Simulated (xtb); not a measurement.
**A workflow on CH3BN2S (SMILES NB1N=CS1)**

Aim: a structure relaxation (singlet CH3BN2S, GFN2-xTB), then a structure relaxation (singlet CH3BN2S, GFN2-xTB), then a reaction path (singlet CH3BN2S, GFN2-xTB) of CH3BN2S. 

The calculation is run with xtb 6.7.1.

1 further run of the same task is left out (set aside as unsound or not needed).

### 1 The system as given

The species is CH3BN2S (8 atoms), meant as a singlet with charge 0. As SMILES, `NB1N=CS1`. Geometry: relaxed at GFN2-xTB. The run starts from this shape.

Bond lengths: N1–B2 1.363 Å, B2–N3 1.483 Å, N3–C4 1.272 Å, B2–S5 1.901 Å, C4–S5 1.769 Å, N1–H6 1.007 Å, N1–H7 1.007 Å, C4–H8 1.079 Å. Some angles: N1–B2–N3 134.2°, N1–B2–S5 132.4°, N3–B2–S5 93.4°, B2–N3–C4 92.6°, N3–C4–S5 108.1°, B2–S5–C4 65.8°, B2–N1–H6 122.4°, B2–N1–H7 123.9°, N3–C4–H8 127.4°, S5–C4–H8 124.5°.

### 2 A structure relaxation at GFN2-xTB (run 1)

The input, geom.xyz:

```xyz
8
start
N     -0.57884     1.52183    -0.13103
B     -0.07737     0.25655    -0.04954
N     -0.29009    -0.88167     0.87763
C      0.53112    -1.62290     0.24914
S      1.17835    -0.69643    -1.11237
H     -1.25023     1.87906     0.52916
H     -0.31763     2.18415    -0.84298
H      0.80470    -2.64057     0.47999
```

The run is started by

```sh
xtb geom.xyz --gfn 2 --opt tight | tee out.txt
```

Output, shortened:

```text
* xtb version 6.7.1
[...]
          :  # basis functions                  29          :
[...]
          :  # electrons                        26          :
[...]
          :  Hamiltonian                  GFN2-xTB          :
[...]
          :  net charge                          0          :
          :  unpaired electrons                  0          :
[...]
   *** convergence criteria satisfied after 12 iterations ***
[...]
   *** GEOMETRY OPTIMIZATION CONVERGED AFTER 1 ITERATIONS ***
[...]
   *** convergence criteria satisfied after 3 iterations ***
[...]
         ::                     SUMMARY                     ::
         :::::::::::::::::::::::::::::::::::::::::::::::::::::
         :: total energy             -13.987617670902 Eh    ::
         :: gradient norm              0.000222127181 Eh/a0 ::
         :: HOMO-LUMO gap              2.498578164560 eV    ::
         ::.................................................::
         :: SCC energy               -14.139340569093 Eh    ::
         :: -> isotropic ES            0.054655484383 Eh    ::
         :: -> anisotropic ES          0.001975664628 Eh    ::
         :: -> anisotropic XC          0.010480986041 Eh    ::
         :: -> dispersion             -0.004648791637 Eh    ::
         :: repulsion energy           0.151722898191 Eh    ::
         :: add. restraining           0.000000000000 Eh    ::
         :: total charge               0.000000000000 e     ::
         :::::::::::::::::::::::::::::::::::::::::::::::::::::
[...]
        13        2.0000           -0.3700867             -10.0706 (HOMO)
        14                         -0.2782656              -7.5720 (LUMO)
[...]
     #   Z          covCN         q      C6AA      α(0)
     1   7 N        2.562    -0.316    28.144     7.879
     2   5 B        3.075     0.399    15.627     6.594
     3   7 N        1.942    -0.357    30.120     8.138
     4   6 C        3.317     0.141    23.067     7.653
     5  16 S        2.057    -0.310   154.516    20.921
     6   1 H        0.860     0.199     1.112     1.652
     7   1 H        0.860     0.196     1.129     1.664
     8   1 H        0.926     0.048     2.345     2.395
[...]
     #   Z sym  total        # sym  WBO       # sym  WBO       # sym  WBO
 ---------------------------------------------------------------------------
     1   7 N    3.409 --     2 B    1.447     7 H    0.943     6 H    0.939
     2   5 B    3.414 --     1 N    1.447     3 N    0.989     5 S    0.858
     3   7 N    3.030 --     4 C    1.782     2 B    0.989     5 S    0.223
     4   6 C    3.954 --     3 N    1.782     5 S    1.066     8 H    0.956
     5  16 S    2.195 --     4 C    1.066     2 B    0.858     3 N    0.223
     6   1 H    0.960 --     1 N    0.939
     7   1 H    0.962 --     1 N    0.943
     8   1 H    0.998 --     4 C    0.956
 ---------------------------------------------------------------------------
[...]
molecular dipole:
                 x           y           z       tot (Debye)
 q only:       -0.580       1.129       0.098
   full:       -0.534       1.105       0.053       3.122
molecular quadrupole (traceless):
[...]
          | TOTAL ENERGY              -13.987617670902 Eh   |
          | GRADIENT NORM               0.000222127181 Eh/α |
          | HOMO-LUMO GAP               2.498578164560 eV   |
           -------------------------------------------------
[...]
```

Standard error:

```text
normal termination of xtb
```

It also wrote xtbopt.xyz:

```text
8
 energy: -13.987617670902 gnorm: 0.000222127181 xtb: 6.7.1
N           -0.57884000000000        1.52183000000000       -0.13103000000000
B           -0.07737000000000        0.25655000000000       -0.04954000000000
N           -0.29009000000000       -0.88167000000000        0.87763000000000
C            0.53112000000000       -1.62290000000000        0.24914000000000
S            1.17835000000000       -0.69643000000000       -1.11237000000000
H           -1.25023000000000        1.87906000000000        0.52916000000000
H           -0.31763000000000        2.18415000000000       -0.84298000000000
H            0.80470000000000       -2.64057000000000        0.47999000000000
```

It took 0.042 s on 1 thread of Intel Xeon 6975P-C (Granite Rapids), shared host.

### 3 Rotamer: a geometry optimisation at GFN2-xTB (run 2)

The input, .CHRG:

```
0
```

The input, .UHF:

```
0
```

The input, struc.xyz:

```xyz
8
start
N     -0.578840     1.521830    -0.131030
B     -0.077370     0.256550    -0.049540
N     -0.290090    -0.881670     0.877630
C      0.531120    -1.622900     0.249140
S      1.178350    -0.696430    -1.112370
H     -1.089550     1.848430    -0.935230
H     -0.481110     2.212000     0.595530
H      0.804700    -2.640570     0.479990
```

The run is started by

```sh
xtb --opt tight --gfn2 -- struc.xyz > run.log 2> xtb.err
```

Output:

```text
* xtb version 6.7.1
   ID    Z sym.   atoms
    1    7 N      1, 3
    2    5 B      2
    3    6 C      4
    4   16 S      5
    5    1 H      6-8

           -------------------------------------------------
          |                Calculation Setup                |
           -------------------------------------------------

          program call               : xtb --opt tight --gfn2 -- struc.xyz
          coordinate file            : struc.xyz
          omp threads                :                     1

           -------------------------------------------------
          |                 G F N 2 - x T B                 |
           -------------------------------------------------

      * Hamiltonian:
        H0-scaling (s, p, d)           1.850000    2.230000    2.230000
        zeta-weighting                 0.500000
      * Dispersion:
        s8                             2.700000
        a1                             0.520000
        a2                             5.000000
        s9                             5.000000
      * Repulsion:
        kExp                           1.500000    1.000000
        rExp                           1.000000
      * Coulomb:
        alpha                          2.000000
        third order                    shell-resolved
        anisotropic                    true
        a3                             3.000000
        a5                             4.000000
        cn-shift                       1.200000
        cn-exp                         4.000000
        max-rad                        5.000000

          ...................................................
          :                      SETUP                      :
          :.................................................:
          :  # basis functions                  29          :
          :  # atomic orbitals                  28          :
          :  # shells                           14          :
          :  # electrons                        26          :
          :  max. iterations                   250          :
          :  Hamiltonian                  GFN2-xTB          :
          :  restarted?                      false          :
          :  GBSA solvation                  false          :
          :  PC potential                    false          :
          :  electronic temp.          300.0000000     K    :
          :  accuracy                    1.0000000          :
          :  -> integral cutoff          0.2500000E+02      :
          :  -> integral neglect         0.1000000E-07      :
          :  -> SCF convergence          0.1000000E-05 Eh   :
          :  -> wf. convergence          0.1000000E-03 e    :
          :  Broyden damping             0.4000000          :
          :  net charge                          0          :
          :  unpaired electrons                  0          :
          ...................................................

 iter      E             dE          RMSdq      gap      omega  full diag
   1    -13.9473088 -0.139473E+02  0.816E+00    2.65       0.0  T
   2    -14.0546298 -0.107321E+00  0.545E+00    1.77       1.0  T
   3    -14.0669428 -0.123131E-01  0.285E+00    2.21       1.0  T
[... 9 lines of this table left out ...]
  13    -14.1158447 -0.357693E-09  0.164E-04    2.00     215.0  T

   *** convergence criteria satisfied after 13 iterations ***

         #    Occupation            Energy/Eh            Energy/eV
      -------------------------------------------------------------
         1        2.0000           -0.7098565             -19.3162
       ...           ...                  ...                  ...
         7        2.0000           -0.5151247             -14.0173
         8        2.0000           -0.5001372             -13.6094
         9        2.0000           -0.4895661             -13.3218
[... 8 lines of this table left out ...]
        18                         -0.0036280              -0.0987
       ...                                ...                  ...
        28                          0.6460778              17.5807
      -------------------------------------------------------------
                  HL-Gap            0.0733853 Eh            1.9969 eV
             Fermi-level           -0.3332472 Eh           -9.0681 eV

 SCC (total)                   0 d,  0 h,  0 min,  0.004 sec
 SCC setup                      ...        0 min,  0.000 sec (  1.758%)
 Dispersion                     ...        0 min,  0.000 sec (  0.699%)
 classical contributions        ...        0 min,  0.000 sec (  0.339%)
 integral evaluation            ...        0 min,  0.001 sec ( 18.449%)
 iterations                     ...        0 min,  0.002 sec ( 50.698%)
 molecular gradient             ...        0 min,  0.001 sec ( 26.609%)
 printout                       ...        0 min,  0.000 sec (  1.263%)

[... 3 lines left out ...]
         :: total energy             -13.964121690185 Eh    ::
[... 39 lines left out ...]
          :   energy convergence         0.1000000E-05 Eh   :
          :   grad. convergence          0.8000000E-03 Eh/α :
[... 26 lines left out ...]
 * total energy  :   -13.9641217 Eh     change       -0.2396590E-09 Eh
[... 16 lines left out ...]
 * total energy  :   -13.9746156 Eh     change       -0.1049389E-01 Eh
[... 16 lines left out ...]
 * total energy  :   -13.9781971 Eh     change       -0.3581490E-02 Eh
[... 16 lines left out ...]
 * total energy  :   -13.9822585 Eh     change       -0.4061466E-02 Eh
[... 16 lines left out ...]
 * total energy  :   -13.9837243 Eh     change       -0.1465733E-02 Eh
[... 16 lines left out ...]
 * total energy  :   -13.9853689 Eh     change       -0.1644584E-02 Eh
[... 16 lines left out ...]
 * total energy  :   -13.9845729 Eh     change        0.7959529E-03 Eh
[... 16 lines left out ...]
 * total energy  :   -13.9868320 Eh     change       -0.2259129E-02 Eh
[... 16 lines left out ...]
 * total energy  :   -13.9872543 Eh     change       -0.4223150E-03 Eh
[... 16 lines left out ...]
 * total energy  :   -13.9874858 Eh     change       -0.2314038E-03 Eh
[... 18 lines left out ...]
 * total energy  :   -13.9875477 Eh     change       -0.6199350E-04 Eh
[... 18 lines left out ...]
 * total energy  :   -13.9875846 Eh     change       -0.3689826E-04 Eh
[... 18 lines left out ...]
 * total energy  :   -13.9875928 Eh     change       -0.8182467E-05 Eh
[... 16 lines left out ...]
 * total energy  :   -13.9875983 Eh     change       -0.5460268E-05 Eh
[... 17 lines left out ...]
 * total energy  :   -13.9876025 Eh     change       -0.4195319E-05 Eh
[... 17 lines left out ...]
 * total energy  :   -13.9876050 Eh     change       -0.2530955E-05 Eh
[... 18 lines left out ...]
 * total energy  :   -13.9876111 Eh     change       -0.6070749E-05 Eh
[... 17 lines left out ...]
 * total energy  :   -13.9876136 Eh     change       -0.2564073E-05 Eh
[... 17 lines left out ...]
 * total energy  :   -13.9876160 Eh     change       -0.2308197E-05 Eh
[... 16 lines left out ...]
 * total energy  :   -13.9876167 Eh     change       -0.7203019E-06 Eh
[... 4 lines left out ...]
   *** GEOMETRY OPTIMIZATION CONVERGED AFTER 20 ITERATIONS ***
[... 2 lines left out ...]
 total energy gain   :        -0.0234950 Eh      -14.7433 kcal/mol
[... 15 lines left out ...]
 final structure:
[... 37 lines left out ...]
          |                Final Singlepoint                |
[... 18 lines left out ...]
          :  -> SCF convergence          0.1000000E-05 Eh   :
          :  -> wf. convergence          0.1000000E-03 e    :
[... 10 lines left out ...]
   *** convergence criteria satisfied after 3 iterations ***
[... 16 lines left out ...]
 SCC (total)                   0 d,  0 h,  0 min,  0.002 sec
 SCC setup                      ...        0 min,  0.000 sec (  1.607%)
 Dispersion                     ...        0 min,  0.000 sec (  0.613%)
 classical contributions        ...        0 min,  0.000 sec (  0.220%)
 integral evaluation            ...        0 min,  0.001 sec ( 27.545%)
 iterations                     ...        0 min,  0.000 sec ( 17.711%)
 molecular gradient             ...        0 min,  0.001 sec ( 49.472%)
 printout                       ...        0 min,  0.000 sec (  2.562%)

         :::::::::::::::::::::::::::::::::::::::::::::::::::::
         ::                     SUMMARY                     ::
         :::::::::::::::::::::::::::::::::::::::::::::::::::::
         :: total energy             -13.987616675089 Eh    ::
         :: gradient norm              0.000477097766 Eh/a0 ::
         :: HOMO-LUMO gap              2.498597994441 eV    ::
         ::.................................................::
         :: SCC energy               -14.139362192656 Eh    ::
         :: -> isotropic ES            0.054660980975 Eh    ::
         :: -> anisotropic ES          0.001975223713 Eh    ::
         :: -> anisotropic XC          0.010476499516 Eh    ::
         :: -> dispersion             -0.004648727232 Eh    ::
         :: repulsion energy           0.151745517567 Eh    ::
         :: add. restraining           0.000000000000 Eh    ::
         :: total charge               0.000000000000 e     ::
         :::::::::::::::::::::::::::::::::::::::::::::::::::::

           -------------------------------------------------
          |                Property Printout                |
           -------------------------------------------------

    * Orbital Energies and Occupations

         #    Occupation            Energy/Eh            Energy/eV
      -------------------------------------------------------------
         1        2.0000           -0.7062420             -19.2178
         2        2.0000           -0.6440081             -17.5244
         3        2.0000           -0.6432453             -17.5036
[... 20 lines of this table left out ...]
        24                          0.2724270               7.4131
       ...                                ...                  ...
        28                          0.6482947              17.6410
      -------------------------------------------------------------
                  HL-Gap            0.0918218 Eh            2.4986 eV
             Fermi-level           -0.3241665 Eh           -8.8210 eV

     #   Z          covCN         q      C6AA      α(0)
     1   7 N        2.562    -0.316    28.144     7.879
     2   5 B        3.076     0.399    15.627     6.594
     3   7 N        1.942    -0.357    30.123     8.138
[... 4 lines of this table left out ...]
     8   1 H        0.926     0.048     2.345     2.395

 Mol. C6AA /au·bohr⁶  :       1263.538153
 Mol. C8AA /au·bohr⁸  :      40290.925350
 Mol. α(0) /au        :         56.894257

Wiberg/Mayer (AO) data.
largest (>0.10) Wiberg bond orders for each atom

 ---------------------------------------------------------------------------
     #   Z sym  total        # sym  WBO       # sym  WBO       # sym  WBO
 ---------------------------------------------------------------------------
     1   7 N    3.409 --     2 B    1.447     6 H    0.943     7 H    0.939
     2   5 B    3.414 --     1 N    1.447     3 N    0.990     5 S    0.858
     3   7 N    3.030 --     4 C    1.781     2 B    0.990     5 S    0.223
[... 4 lines of this table left out ...]
     8   1 H    0.998 --     4 C    0.956
 ---------------------------------------------------------------------------

Topologies differ in total number of bonds
Writing topology from bond orders to xtbtopo.mol

molecular dipole:
                 x           y           z       tot (Debye)
 q only:       -0.525       1.154       0.125
   full:       -0.495       1.122       0.071       3.122
molecular quadrupole (traceless):
                xx          xy          yy          xz          yz          zz
 q only:       -0.907      -2.052       5.249       1.834      -1.473      -4.342
  q+dip:       -1.038      -3.148       8.535       3.310      -2.214      -7.497
   full:       -0.414      -2.663       8.085       3.638      -1.991      -7.671

           -------------------------------------------------
          |                Geometry Summary                 |
           -------------------------------------------------

      molecular mass/u    :       85.9237800
   center of mass at/Å    :        0.2693080      -0.3707203      -0.3122468
  moments of inertia/u·Å² :        0.6686777E+02   0.1223983E+03   0.1892659E+03
rotational constants/cm⁻¹ :        0.2521040E+00   0.1377276E+00   0.8906850E-01

 * 8 selected distances

     #   Z          #   Z                                           value/Å
     1   7 N        2   5 B                                       1.3634377
     2   5 B        3   7 N                                       1.4832484
     3   7 N        4   6 C                                       1.2723540
     2   5 B        5  16 S                                       1.9014430 (max)
     4   6 C        5  16 S                                       1.7691002
     1   7 N        6   1 H                                       1.0070458
     1   7 N        7   1 H                                       1.0069897 (min)
     4   6 C        8   1 H                                       1.0787226

 * 6 distinct bonds (by element types)

   Z      Z             #   av. dist./Å        max./Å        min./Å
   1 H    6 C           1     1.0787226     1.0787226     1.0787226
   1 H    7 N           2     1.0070178     1.0070458     1.0069897
   5 B    7 N           2     1.4233430     1.4832484     1.3634377
   6 C    7 N           1     1.2723540     1.2723540     1.2723540
   5 B   16 S           1     1.9014430     1.9014430     1.9014430
   6 C   16 S           1     1.7691002     1.7691002     1.7691002

optimized geometry written to: xtbopt.xyz

           -------------------------------------------------
          | TOTAL ENERGY              -13.987616675089 Eh   |
          | GRADIENT NORM               0.000477097766 Eh/α |
          | HOMO-LUMO GAP               2.498597994441 eV   |
           -------------------------------------------------

------------------------------------------------------------------------
------------------------------------------------------------------------
 total:
 * wall-time:     0 d,  0 h,  0 min,  0.061 sec
 *  cpu-time:     0 d,  0 h,  0 min,  0.061 sec
 * ratio c/w:     1.000 speedup
 SCF:
 * wall-time:     0 d,  0 h,  0 min,  0.004 sec
 *  cpu-time:     0 d,  0 h,  0 min,  0.004 sec
 * ratio c/w:     1.000 speedup
 ANC optimizer:
 * wall-time:     0 d,  0 h,  0 min,  0.052 sec
 *  cpu-time:     0 d,  0 h,  0 min,  0.052 sec
 * ratio c/w:     1.000 speedup
```

Standard error:

```text
normal termination of xtb
```

It took 0.088 s on 1 thread of Intel Xeon 6975P-C (Granite Rapids), shared host.

The path in brief:

| step | energy from the first frame kept (eV) |
| --- | --- |
| 0 | 0.0000 |
| 1 | -0.2856 |
| 2 | -0.3830 |
| 3 | -0.4935 |
| 4 | -0.5334 |
| 5 | -0.5782 |
| 6 | -0.5565 |
| 7 | -0.6180 |
| 8 | -0.6295 |
| 9 | -0.6358 |
| 10 | -0.6375 |
| 11 | -0.6385 |
| 12 | -0.6387 |
| 13 | -0.6388 |
| 14 | -0.6389 |
| 15 | -0.6390 |
| 16 | -0.6392 |
| 17 | -0.6392 |
| 18 | -0.6393 |
| 19 | -0.6393 |

After the run. Bond lengths: N1–B2 1.363 Å, B2–N3 1.483 Å, N3–C4 1.272 Å, B2–S5 1.901 Å, C4–S5 1.769 Å, N1–H6 1.007 Å, N1–H7 1.007 Å, C4–H8 1.079 Å. Some angles: N1–B2–N3 134.2°, N1–B2–S5 132.4°, N3–B2–S5 93.4°, B2–N3–C4 92.6°, N3–C4–S5 108.1°, B2–S5–C4 65.8°, B2–N1–H6 123.9°, B2–N1–H7 122.4°, N3–C4–H8 127.4°, S5–C4–H8 124.5°.

(Continued in part 2 of 2.)
